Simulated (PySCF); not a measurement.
# C3H3AlF2: core binding energies at several levels of theory, part 3 of 4

PySCF 2.14.0. Atoms count from 0.

## Step 8: X-ray photoelectron lines: SCAN, X2C

Job settings and geometry (Å):

```
{"job": {"kind": "xps", "basis": "pcX-1"}, "charge": 0, "multiplicity": 1}
F      2.380095     2.046450    -0.300308
Al     1.818670     0.512043    -0.039005
F      2.958575    -0.659489     0.211901
C     -0.034190     0.115500    -0.024041
C     -1.277030     0.528114    -0.084951
C     -1.143198    -0.932379     0.085429
H     -1.958424     1.372076    -0.180323
H     -1.331849    -1.604768    -0.764813
H     -1.353610    -1.394738     1.061413
```

Level: delta-SCF UKS SCAN, pcX-1 on the ionised atom, pcseg-1 elsewhere, spin-free X2C.

What it wrote:

```text
ground state, core basis on atom 0 (F), 113 functions
  cycle   1  E = -558.57263406  |g| = 9.46e-01
  cycle   2  E = -558.20370075  |g| = 1.80e+00
  cycle   3  E = -558.72093178  |g| = 1.49e-01
  cycle   4  E = -558.72576350  |g| = 6.93e-02
  cycle   5  E = -558.72660958  |g| = 3.05e-02
  cycle   6  E = -558.72675177  |g| = 2.03e-02
  cycle   7  E = -558.72686422  |g| = 1.99e-03
  cycle   8  E = -558.72686320  |g| = 1.50e-03
  cycle   9  E = -558.72686588  |g| = 1.72e-04
  E(ground) = -558.75590650 Eh
hole in F 1s of atom 0
  cycle   1  E = -532.41667859  |g| = 2.57e+00
  cycle   2  E = -532.25259618  |g| = 2.10e+00
  cycle   3  E = -533.13843119  |g| = 5.08e-01
  cycle   4  E = -533.09513274  |g| = 5.44e-01
  cycle   5  E = -533.28099432  |g| = 9.30e-02
  cycle   6  E = -533.28378155  |g| = 7.35e-02
  cycle   7  E = -533.28648224  |g| = 1.09e-02
  cycle   8  E = -533.28657640  |g| = 3.14e-03
  cycle   9  E = -533.28657863  |g| = 2.45e-03
  cycle  10  E = -533.28658138  |g| = 2.73e-04
  E(ion) = -533.32201084 Eh   <S^2> = 0.7559   hole on atom = 1.000   binding energy = 692.092 eV
ground state, core basis on atom 1 (Al), 125 functions
  cycle   1  E = -558.81170967  |g| = 1.63e-01
  cycle   2  E = -558.81095094  |g| = 9.67e-02
  cycle   3  E = -558.81105360  |g| = 8.48e-02
  cycle   4  E = -558.81221960  |g| = 1.56e-02
  cycle   5  E = -558.81224468  |g| = 9.56e-03
  cycle   6  E = -558.81226896  |g| = 4.90e-04
  cycle   7  E = -558.81227012  |g| = 1.80e-04
  E(ground) = -558.80058168 Eh
hole in Al 1s of atom 1
  cycle   1  E = -500.17966621  |g| = 3.97e+00
  cycle   2  E = -499.37288205  |g| = 2.32e+00
  cycle   3  E = -500.08803691  |g| = 1.29e+00
  cycle   4  E = -500.98549792  |g| = 5.72e-01
  cycle   5  E = -501.08182457  |g| = 3.45e-01
  cycle   6  E = -501.14885666  |g| = 9.94e-02
  cycle   7  E = -501.15202382  |g| = 5.37e-02
  cycle   8  E = -501.15315960  |g| = 1.20e-02
  cycle   9  E = -501.15324325  |g| = 3.76e-03
  cycle  10  E = -501.15325090  |g| = 1.85e-03
  cycle  11  E = -501.15325218  |g| = 3.32e-04
  E(ion) = -501.14712903 Eh   <S^2> = 0.7522   hole on atom = 1.000   binding energy = 1568.830 eV
hole in Al 2p of atom 1
  cycle   1  E = -555.51450839  |g| = 1.06e+00
  cycle   2  E = -554.78733359  |g| = 1.35e+00
  cycle   3  E = -555.50219651  |g| = 6.32e-01
  cycle   4  E = -555.74275915  |g| = 2.30e-01
  cycle   5  E = -555.75844530  |g| = 1.49e-01
  cycle   6  E = -555.76991442  |g| = 4.74e-02
  cycle   7  E = -555.77112119  |g| = 1.96e-02
  cycle   8  E = -555.77129728  |g| = 5.31e-03
  cycle   9  E = -555.77131025  |g| = 1.37e-03
  cycle  10  E = -555.77131215  |g| = 1.11e-03
  cycle  11  E = -555.77131340  |g| = 5.04e-04
  cycle  12  E = -555.77131367  |g| = 4.85e-04
  E(ion) = -555.76821645 Eh   <S^2> = 0.7575   hole on atom = 1.004   binding energy = 82.515 eV
  2p3/2 = 82.104 eV   2p1/2 = 82.634 eV
ground state, core basis on atom 3 (C), 113 functions
  cycle   1  E = -558.73038726  |g| = 3.82e-02
  cycle   2  E = -558.72989188  |g| = 5.96e-02
  cycle   3  E = -558.73060618  |g| = 1.37e-02
  cycle   4  E = -558.73064443  |g| = 8.68e-03
  cycle   5  E = -558.73066360  |g| = 1.41e-03
  cycle   6  E = -558.73066342  |g| = 5.38e-04
  cycle   7  E = -558.73066455  |g| = 4.21e-05
  E(ground) = -558.75697798 Eh
hole in C 1s of atom 3
  cycle   1  E = -547.47101249  |g| = 1.51e+00
  cycle   2  E = -546.47236509  |g| = 1.99e+00
  cycle   3  E = -547.88512901  |g| = 6.00e-01
  cycle   4  E = -547.99844372  |g| = 3.26e-01
  cycle   5  E = -548.04789797  |g| = 8.41e-02
  cycle   6  E = -548.05072420  |g| = 3.05e-02
  cycle   7  E = -548.05113762  |g| = 8.88e-03
  cycle   8  E = -548.05121616  |g| = 6.10e-03
  cycle   9  E = -548.05125360  |g| = 3.14e-03
  cycle  10  E = -548.05127838  |g| = 1.75e-03
  cycle  11  E = -548.05128486  |g| = 7.46e-04
  cycle  12  E = -548.05128470  |g| = 5.92e-04
  cycle  13  E = -548.05128591  |g| = 1.42e-04
  E(ion) = -548.07611517 Eh   <S^2> = 0.8066   hole on atom = 1.000   binding energy = 290.641 eV
ground state, core basis on atom 4 (C), 113 functions
  cycle   1  E = -558.73068044  |g| = 5.83e-02
  cycle   2  E = -558.72594385  |g| = 1.44e-01
  cycle   3  E = -558.73150078  |g| = 5.00e-03
  cycle   4  E = -558.73150605  |g| = 2.87e-03
  cycle   5  E = -558.73150852  |g| = 1.04e-03
  cycle   6  E = -558.73150845  |g| = 1.90e-04
  E(ground) = -558.75743628 Eh
hole in C 1s of atom 4
  cycle   1  E = -547.44554478  |g| = 1.51e+00
  cycle   2  E = -544.93087494  |g| = 2.38e+00
  cycle   3  E = -547.66657695  |g| = 9.42e-01
  cycle   4  E = -547.93064585  |g| = 4.43e-01
  cycle   5  E = -547.98724185  |g| = 2.77e-01
  cycle   6  E = -548.02281866  |g| = 6.94e-02
  cycle   7  E = -548.02500899  |g| = 2.86e-02
  cycle   8  E = -548.02536791  |g| = 1.22e-02
  cycle   9  E = -548.02549066  |g| = 7.18e-03
  cycle  10  E = -548.02559187  |g| = 4.90e-03
  cycle  11  E = -548.02564717  |g| = 4.01e-03
  cycle  12  E = -548.02570177  |g| = 2.16e-03
  cycle  13  E = -548.02571930  |g| = 8.41e-04
  cycle  14  E = -548.02572042  |g| = 1.55e-04
  E(ion) = -548.04999126 Eh   <S^2> = 0.8611   hole on atom = 1.000   binding energy = 291.364 eV
ground state, core basis on atom 5 (C), 113 functions
  cycle   1  E = -558.73037718  |g| = 4.38e-02
  cycle   2  E = -558.72904280  |g| = 8.09e-02
  cycle   3  E = -558.73073579  |g| = 1.64e-02
  cycle   4  E = -558.73080213  |g| = 6.06e-03
  cycle   5  E = -558.73081441  |g| = 8.56e-04
  cycle   6  E = -558.73081246  |g| = 3.79e-04
  E(ground) = -558.75636327 Eh
hole in C 1s of atom 5
  cycle   1  E = -547.46148724  |g| = 1.50e+00
  cycle   2  E = -546.72847608  |g| = 1.86e+00
  cycle   3  E = -547.96807994  |g| = 3.74e-01
  cycle   4  E = -548.01405677  |g| = 1.61e-01
  cycle   5  E = -548.02241146  |g| = 9.32e-02
  cycle   6  E = -548.02621777  |g| = 3.32e-02
  cycle   7  E = -548.02677950  |g| = 9.62e-03
  cycle   8  E = -548.02681686  |g| = 5.46e-03
  cycle   9  E = -548.02683593  |g| = 1.54e-03
  cycle  10  E = -548.02683904  |g| = 8.36e-04
  cycle  11  E = -548.02683912  |g| = 6.75e-04
  cycle  12  E = -548.02683845  |g| = 2.10e-04
  E(ion) = -548.05058107 Eh   <S^2> = 0.7726   hole on atom = 1.000   binding energy = 291.319 eV
```

It took 19 s on 1 thread of Arm Neoverse V2, shared host; peak memory 0.52 GiB.

Binding energies by hole, beside the orbital energy of the ground state; the difference holds orbital relaxation and, for a density functional, its self-interaction error:

```
       hole  stands for                      environment  ΔSCF (eV; 2p as the shell's mean)  −ε (eV)   ⟨S²⟩
  F1s on F0      F0, F2            fluorine bonded to Al                             692.09    665.4  0.756
Al1s on Al1         Al1       aluminium bonded to C, 2 F                            1568.83   1519.4  0.752
Al2p on Al1         Al1       aluminium bonded to C, 2 F                              82.28     72.0  0.757
  C1s on C3          C3  fully substituted alkene carbon                             290.64    274.0  0.807
  C1s on C4          C4                        alkene CH                  291.36 (doubtful)    274.7  0.861
  C1s on C5          C5       three-membered-ring carbon                             291.32    274.3  0.773
```

Each hole run stands for the others of its class of like atoms.

Doubtful: the ion did not converge, its hole moved, or its ⟨S²⟩ is well above 0.75.

With the spin-orbit splitting: Al1 2p3/2 82.10, 2p1/2 82.63 eV. The table gives each 2p level as the mean over the whole 2p shell (two parts 2p3/2, one part 2p1/2), which differs a little from the single hole in the log.

## Step 9: Core holes by ΔSCF: SCAN, X2C

Same as in step 8 but for these lines:

```diff
@@ -1,2 +1,2 @@
-{"job": {"kind": "xps", "basis": "pcX-1"}, "charge": 0, "multiplicity": 1}
+{"job": {"kind": "xps", "basis": "def2-TZVP"}, "charge": 0, "multiplicity": 1}
 F      2.380095     2.046450    -0.300308
```

Method: delta-SCF UKS SCAN, def2-TZVP on the ionised atom, pcseg-1 elsewhere, spin-free X2C.

What it wrote:

```text
ground state, core basis on atom 0 (F), 120 functions
  cycle   1  E = -558.63168708  |g| = 9.42e-01
  cycle   2  E = -558.22060799  |g| = 1.86e+00
  cycle   3  E = -558.78213390  |g| = 1.61e-01
  cycle   4  E = -558.78798868  |g| = 6.95e-02
  cycle   5  E = -558.78883172  |g| = 3.12e-02
  cycle   6  E = -558.78906287  |g| = 1.28e-02
  cycle   7  E = -558.78910022  |g| = 3.65e-03
  cycle   8  E = -558.78910277  |g| = 1.41e-03
  cycle   9  E = -558.78910369  |g| = 1.98e-04
  E(ground) = -558.81751131 Eh
hole in F 1s of atom 0
  cycle   1  E = -532.46433113  |g| = 2.46e+00
  cycle   2  E = -532.32493004  |g| = 1.87e+00
  cycle   3  E = -533.15503672  |g| = 5.46e-01
  cycle   4  E = -533.16268016  |g| = 5.10e-01
  cycle   5  E = -533.31840397  |g| = 1.10e-01
  cycle   6  E = -533.32334496  |g| = 6.95e-02
  cycle   7  E = -533.32576618  |g| = 1.09e-02
  cycle   8  E = -533.32584853  |g| = 4.43e-03
  cycle   9  E = -533.32585356  |g| = 2.61e-03
  cycle  10  E = -533.32585629  |g| = 3.42e-04
  E(ion) = -533.36107290 Eh   <S^2> = 0.7557   hole on atom = 1.000   binding energy = 692.705 eV
ground state, core basis on atom 1 (Al), 122 functions
  cycle   1  E = -558.78061101  |g| = 1.38e-01
  cycle   2  E = -558.77357751  |g| = 2.48e-01
  cycle   3  E = -558.78347249  |g| = 2.01e-02
  cycle   4  E = -558.78352666  |g| = 1.13e-02
  cycle   5  E = -558.78356120  |g| = 1.34e-03
  cycle   6  E = -558.78356168  |g| = 8.03e-04
  cycle   7  E = -558.78356055  |g| = 1.60e-04
  E(ground) = -558.77301557 Eh
hole in Al 1s of atom 1
  cycle   1  E = -500.13590373  |g| = 2.90e+00
  cycle   2  E = -499.34243673  |g| = 2.07e+00
  cycle   3  E = -500.15711695  |g| = 1.15e+00
  cycle   4  E = -500.91691480  |g| = 4.48e-01
  cycle   5  E = -500.97697121  |g| = 2.86e-01
  cycle   6  E = -501.02112729  |g| = 8.56e-02
  cycle   7  E = -501.02417925  |g| = 3.76e-02
  cycle   8  E = -501.02482913  |g| = 9.35e-03
  cycle   9  E = -501.02487451  |g| = 3.11e-03
  cycle  10  E = -501.02487774  |g| = 1.47e-03
  cycle  11  E = -501.02487919  |g| = 1.46e-04
  E(ion) = -501.01982412 Eh   <S^2> = 0.7520   hole on atom = 1.000   binding energy = 1571.544 eV
hole in Al 2p of atom 1
  cycle   1  E = -555.48366012  |g| = 1.05e+00
  cycle   2  E = -554.73135273  |g| = 1.32e+00
  cycle   3  E = -555.44747235  |g| = 6.55e-01
  cycle   4  E = -555.70705795  |g| = 2.32e-01
  cycle   5  E = -555.72490824  |g| = 1.44e-01
  cycle   6  E = -555.73549672  |g| = 4.62e-02
  cycle   7  E = -555.73667507  |g| = 1.86e-02
  cycle   8  E = -555.73685286  |g| = 4.61e-03
  cycle   9  E = -555.73686621  |g| = 1.50e-03
  cycle  10  E = -555.73686836  |g| = 1.12e-03
  cycle  11  E = -555.73687040  |g| = 6.15e-04
  cycle  12  E = -555.73687069  |g| = 6.08e-04
  cycle  13  E = -555.73687225  |g| = 2.03e-04
  E(ion) = -555.73528984 Eh   <S^2> = 0.7590   hole on atom = 1.004   binding energy = 82.661 eV
  2p3/2 = 82.254 eV   2p1/2 = 82.778 eV
ground state, core basis on atom 3 (C), 120 functions
  cycle   1  E = -558.75338626  |g| = 4.67e-02
  cycle   2  E = -558.75273585  |g| = 7.88e-02
  cycle   3  E = -558.75372219  |g| = 7.91e-03
  cycle   4  E = -558.75372463  |g| = 6.94e-03
  cycle   5  E = -558.75373680  |g| = 6.85e-04
  cycle   6  E = -558.75373532  |g| = 3.77e-04
  E(ground) = -558.78056104 Eh
hole in C 1s of atom 3
  cycle   1  E = -547.49207436  |g| = 1.48e+00
  cycle   2  E = -546.53188139  |g| = 1.83e+00
  cycle   3  E = -547.82775921  |g| = 6.90e-01
  cycle   4  E = -548.01270263  |g| = 2.97e-01
  cycle   5  E = -548.05457011  |g| = 8.74e-02
  cycle   6  E = -548.05794326  |g| = 3.02e-02
  cycle   7  E = -548.05837614  |g| = 9.48e-03
  cycle   8  E = -548.05847437  |g| = 6.37e-03
  cycle   9  E = -548.05851703  |g| = 3.57e-03
  cycle  10  E = -548.05854589  |g| = 2.38e-03
  cycle  11  E = -548.05855578  |g| = 1.00e-03
  cycle  12  E = -548.05855659  |g| = 7.59e-04
  cycle  13  E = -548.05855815  |g| = 1.91e-04
  E(ion) = -548.08355231 Eh   <S^2> = 0.8065   hole on atom = 1.000   binding energy = 291.080 eV
ground state, core basis on atom 4 (C), 120 functions
  cycle   1  E = -558.75145243  |g| = 2.64e-02
  cycle   2  E = -558.75049996  |g| = 6.48e-02
  cycle   3  E = -558.75163737  |g| = 3.20e-03
  cycle   4  E = -558.75163893  |g| = 1.85e-03
  cycle   5  E = -558.75163876  |g| = 7.51e-04
  cycle   6  E = -558.75163691  |g| = 1.31e-04
  E(ground) = -558.77828891 Eh
hole in C 1s of atom 4
  cycle   1  E = -547.46551601  |g| = 1.47e+00
  cycle   2  E = -544.85047016  |g| = 2.26e+00
  cycle   3  E = -547.62775283  |g| = 9.91e-01
  cycle   4  E = -547.92525311  |g| = 4.50e-01
  cycle   5  E = -547.98790896  |g| = 2.90e-01
  cycle   6  E = -548.02884650  |g| = 7.55e-02
  cycle   7  E = -548.03128851  |g| = 3.44e-02
  cycle   8  E = -548.03177561  |g| = 1.34e-02
  cycle   9  E = -548.03190353  |g| = 7.16e-03
  cycle  10  E = -548.03201404  |g| = 5.44e-03
  cycle  11  E = -548.03207657  |g| = 4.59e-03
  cycle  12  E = -548.03214138  |g| = 2.50e-03
  cycle  13  E = -548.03216413  |g| = 7.39e-04
  cycle  14  E = -548.03216525  |g| = 1.69e-04
  E(ion) = -548.05675549 Eh   <S^2> = 0.8583   hole on atom = 1.000   binding energy = 291.748 eV
ground state, core basis on atom 5 (C), 120 functions
  cycle   1  E = -558.75047001  |g| = 2.32e-02
  cycle   2  E = -558.75003440  |g| = 4.54e-02
  cycle   3  E = -558.75058589  |g| = 8.41e-03
  cycle   4  E = -558.75060311  |g| = 3.28e-03
  cycle   5  E = -558.75060542  |g| = 5.92e-04
  cycle   6  E = -558.75060502  |g| = 2.49e-04
  E(ground) = -558.77671072 Eh
hole in C 1s of atom 5
  cycle   1  E = -547.48081720  |g| = 1.47e+00
  cycle   2  E = -546.77829505  |g| = 1.72e+00
  cycle   3  E = -547.95133640  |g| = 4.25e-01
  cycle   4  E = -548.01971670  |g| = 1.60e-01
  cycle   5  E = -548.02869581  |g| = 9.17e-02
  cycle   6  E = -548.03247257  |g| = 3.35e-02
  cycle   7  E = -548.03305160  |g| = 9.39e-03
  cycle   8  E = -548.03308728  |g| = 5.45e-03
  cycle   9  E = -548.03310567  |g| = 1.67e-03
  cycle  10  E = -548.03311023  |g| = 7.59e-04
  cycle  11  E = -548.03311237  |g| = 7.39e-04
  cycle  12  E = -548.03311146  |g| = 2.82e-04
  E(ion) = -548.05685004 Eh   <S^2> = 0.7717   hole on atom = 1.000   binding energy = 291.702 eV
```

Wall time 22 s (1 thread of Arm Neoverse V2, shared host); peak memory 0.52 GiB.

The holes in one table. −ε is the ground-state orbital energy:

```csv
hole,stands for,environment,ΔSCF (eV; 2p as the shell's mean),−ε (eV),⟨S²⟩
F1s on F0,"F0, F2",fluorine bonded to Al,692.70,665.9,0.756
Al1s on Al1,Al1,"aluminium bonded to C, 2 F",1571.54,1520.1,0.752
Al2p on Al1,Al1,"aluminium bonded to C, 2 F",82.43,72.0,0.759
C1s on C3,C3,fully substituted alkene carbon,291.08,274.1,0.807
C1s on C4,C4,alkene CH,291.75 (doubtful),274.7,0.858
C1s on C5,C5,three-membered-ring carbon,291.70,274.3,0.772
```

Each hole run stands for the others of its class of like atoms.

Doubtful: the ion did not converge, its hole moved, or its ⟨S²⟩ is well above 0.75.

With the spin-orbit splitting: Al1 2p3/2 82.25, 2p1/2 82.78 eV. The table gives each 2p level as the mean over the whole 2p shell (two parts 2p3/2, one part 2p1/2), which differs a little from the single hole in the log.

(Continued in part 4 of 4.)
